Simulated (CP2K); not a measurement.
# CH3ClOSi (SMILES ClC1O[SiH2]1) at GFN1-xTB

Aim: the energy difference between two shapes of CH3ClOSi at GFN1-xTB, from 2 runs. 

Program for the calculation: CP2K 2026.2.

2 further runs of the same task are left out: 2 that didn't finish.

### Step 1. The molecule

The species is CH3ClOSi (7 atoms), meant as a singlet with charge 0. SMILES: `ClC1O[SiH2]1`. The coordinates come from a GFN2-xTB relaxation.

Bond lengths: Cl1–C2 1.749 Å, C2–O3 1.437 Å, C2–Si4 1.857 Å, O3–Si4 1.651 Å, C2–H5 1.082 Å, Si4–H6 1.443 Å, Si4–H7 1.445 Å. Some angles: Cl1–C2–O3 113.2°, Cl1–C2–Si4 121.1°, O3–C2–Si4 58.5°, C2–O3–Si4 73.5°, C2–Si4–O3 47.9°, Cl1–C2–H5 110.5°, O3–C2–H5 112.2°, Si4–C2–H5 126.9°, C2–Si4–H6 115.9°, C2–Si4–H7 116.9°.

### Step 2. Energy and gradient at GFN1-xTB

File gas.inp:

```
&GLOBAL
  PROJECT gas
  RUN_TYPE ENERGY_FORCE
  PRINT_LEVEL MEDIUM
&END GLOBAL

&FORCE_EVAL
  METHOD QUICKSTEP
  &DFT
    CHARGE 0
    MULTIPLICITY 1
    &QS
      METHOD XTB
      EPS_DEFAULT 1.0E-10
      &XTB
        GFN_TYPE 1
        CHECK_ATOMIC_CHARGES F
      &END XTB
    &END QS
    &POISSON
      PERIODIC NONE
      POISSON_SOLVER ANALYTIC
    &END POISSON
    &SCF
      SCF_GUESS ATOMIC
      EPS_SCF 1.0E-06
      MAX_SCF 30
      &OT ON
        MINIMIZER DIIS
        PRECONDITIONER FULL_ALL
      &END OT
      &OUTER_SCF
        EPS_SCF 1.0E-06
        MAX_SCF 5
      &END OUTER_SCF
    &END SCF
    &PRINT
      &MOMENTS
        PERIODIC F
        REFERENCE COM
        MAX_MOMENT 1
      &END MOMENTS
      &MO_CUBES
        NLUMO 3
        NHOMO -1
        WRITE_CUBE F
      &END MO_CUBES
      &HIRSHFELD OFF
      &END HIRSHFELD
    &END PRINT
  &END DFT
  &SUBSYS
    &CELL
      ABC [angstrom] 13.1 13.5 12.3
      PERIODIC NONE
    &END CELL
    &COORD
      Cl    -0.706140    -1.677520     1.357760
      C      0.376010    -0.644690     0.450700
      O      0.114650    -0.652470    -0.962660
      Si    -0.252790     0.865420    -0.427600
      H      1.406320    -0.883270     0.677170
      H     -1.664590     1.133180    -0.291610
      H      0.726530     1.859350    -0.803760
    &END COORD
    &TOPOLOGY
      &CENTER_COORDINATES
      &END CENTER_COORDINATES
    &END TOPOLOGY
  &END SUBSYS
  &PRINT
    &FORCES ON
    &END FORCES
  &END PRINT
&END FORCE_EVAL
```

Run with:

```bash
$ OMP_NUM_THREADS=1 cp2k.psmp -i gas.inp -o gas.out
```

The program printed:

```text
CP2K| version string:                                       CP2K version 2026.2
[...]
 GLOBAL| Method name                                                        CP2K
[...]
 GLOBAL| Run type                                                   ENERGY_FORCE
[...]
                             - Atoms:                                          7
[...]
                             - Spherical basis functions:                     32
[...]
 Number of electrons:                                                         24
[...]
     1 OT DIIS     0.15E+00    0.0     0.13363455       -14.3736779318 -1.44E+01
[...]
    17 OT DIIS     0.15E+00    0.0     0.00000088       -14.5408795445 -2.75E-10
  *** SCF run converged in    17 steps ***
[...]
 TB_DIPOLE| Moment [Debye]          0.46819756       3.10272173       0.82114804
 TB_DIPOLE| Derivative [a.u.]       0.00000000       0.00000000       0.00000000
[...]
 ENERGY| Total FORCE_EVAL ( QS ) energy [hartree]            -14.540879544520733
 FORCES| Atomic forces [hartree/bohr]
 FORCES|   Atom     x               y               z               |f|
 FORCES|      1 -6.82215934E-03 -8.55664808E-03  4.51155326E-03   1.18368998E-02
 FORCES|      2  3.47347629E-03  2.47422002E-02  2.24198056E-02   3.35691703E-02
 FORCES|      3 -5.82530154E-03  1.00584142E-03 -3.05078912E-02   3.10753485E-02
 FORCES|      4  5.46596952E-03 -1.17597107E-02  9.40420133E-03   1.60189457E-02
 FORCES|      5  5.22447146E-03 -5.92309886E-03 -8.33443701E-04   7.94184049E-03
 FORCES|      6  3.35482520E-03  1.08528661E-03 -3.12801902E-03   4.71351271E-03
 FORCES|      7 -4.87128157E-03 -5.93870651E-04 -1.86620626E-03   5.25021831E-03
 FORCES| Sum     1.21430643E-17 -1.67617656E-16 -2.84060969E-17
 FORCES| Total atomic force                                       1.70440720E-16
[...]
```

It took 1.4 s on 1 thread of AMD EPYC 7R43 (Zen 3), shared host; peak memory 0.19 GiB.

### Step 3. The distorted shape

File run.inp:

```
&global
    project_name run
    run_type ENERGY_FORCE
    print_level MEDIUM
&end

&force_eval
    method QUICKSTEP
    &dft
        charge 0
        multiplicity 1
        &qs
            method XTB
            eps_default 1.0E-10
            &xtb
                gfn_type 1
                check_atomic_charges F
            &end
        &end
        &poisson
            periodic NONE
            poisson_solver ANALYTIC
        &end
        ! SCF settings
        &scf
            scf_guess ATOMIC
            eps_scf 1.0E-06
            max_scf 30
            &ot ON
                minimizer DIIS
                preconditioner FULL_ALL
            &end
            &outer_scf
                eps_scf 1.0E-06
                max_scf 5
            &end
        &end
        ! extra output
        &print
            &moments
                periodic F
                reference COM
                max_moment 1
            &end
            &mo_cubes
                nlumo 3
                nhomo -1
                write_cube F
            &end
            &hirshfeld OFF
            &end
        &end
    &end
    &subsys
        &cell
            abc [angstrom] 13.1 13.5 12.4
            periodic NONE
        &end
        &coord
            Cl    -0.774614    -1.671649     1.362486
            C      0.445140    -0.592013     0.409454
            O      0.106922    -0.615975    -1.030475
            Si    -0.249911     0.887423    -0.477326
            H      1.433415    -0.928890     0.775576
            H     -1.668221     1.200037    -0.293564
            H      0.773702     1.863403    -0.773304
        &end
        &topology
            &center_coordinates
            &end
        &end
    &end
    &print
        &forces ON
        &end
    &end
&end
```

Run with:

```bash
$ OMP_NUM_THREADS=1 cp2k.psmp run.inp > run.out
```

The program printed:

```text
CP2K| version string:                                       CP2K version 2026.2
[...]
 GLOBAL| Method name                                                        CP2K
[...]
 GLOBAL| Run type                                                   ENERGY_FORCE
[...]
                             - Atoms:                                          7
[...]
                             - Spherical basis functions:                     32
[...]
 Number of electrons:                                                         24
[...]
     1 OT DIIS     0.15E+00    0.0     0.13896004       -14.3596484562 -1.44E+01
[...]
    18 OT DIIS     0.15E+00    0.0     0.00000064       -14.5352497131 -2.35E-11
  *** SCF run converged in    18 steps ***
[...]
 TB_DIPOLE| Moment [Debye]          0.72238454       3.36530625       0.55082480
 TB_DIPOLE| Derivative [a.u.]       0.00000000       0.00000000       0.00000000
[...]
 ENERGY| Total FORCE_EVAL ( QS ) energy [hartree]            -14.535249713119670
 FORCES| Atomic forces [hartree/bohr]
 FORCES|   Atom     x               y               z               |f|
 FORCES|      1  1.78574708E-02  1.67590797E-02 -1.61595952E-02   2.93409020E-02
 FORCES|      2 -2.53484839E-02 -2.52905600E-03  3.17120335E-02   4.06767111E-02
 FORCES|      3  9.04752772E-03 -5.27589609E-03 -4.58616917E-03   1.14335377E-02
 FORCES|      4  1.77470969E-03 -9.41602978E-03  1.54058037E-02   1.81424915E-02
 FORCES|      5 -8.38653611E-03  3.56663567E-04 -1.90688062E-02   2.08346003E-02
 FORCES|      6  1.10140495E-02 -1.14121496E-03 -3.82569212E-03   1.17152711E-02
 FORCES|      7 -5.95873764E-03  1.24645356E-03 -3.47757444E-03   7.01097173E-03
 FORCES| Sum    -9.54097912E-18 -1.09070739E-16 -4.11996826E-16
 FORCES| Total atomic force                                       4.26296658E-16
[...]
```

Run time: 1.5 s. Hardware: 1 thread of AMD EPYC 7R43 (Zen 3), shared host; peak memory 0.19 GiB.

### Step 4. Summary of results

Level: GFN1-xTB.

```
                                                  quantity         value
                                 first shape: total energy  -14.54088 Eh
    first shape: dipole moment (from atomic charges alone)        3.24 D
                                  first shape: HOMO energy     -11.03 eV
                            first shape: dispersion energy  -5.62 kJ/mol
                     first shape: largest force on an atom    1.726 eV/Å
                             distorted shape: total energy  -14.53525 Eh
distorted shape: dipole moment (from atomic charges alone)        3.49 D
                              distorted shape: HOMO energy     -11.32 eV
                        distorted shape: dispersion energy  -5.59 kJ/mol
                 distorted shape: largest force on an atom    2.092 eV/Å
                    energy change with the atoms displaced      0.153 eV
```

With the atoms displaced the energy rises by 0.15 eV (3.5 kcal/mol). The first shape isn't relaxed at this level, so the change isn't measured from a minimum. The largest force (first shape) is 1.73 eV/Å: the shape isn't a stationary point for this species at this level. The dipole (first shape) comes from point charges on the atoms alone, without atomic dipoles, so it is partial. The dipole (distorted shape) comes from point charges on the atoms alone, without atomic dipoles, so it is partial.
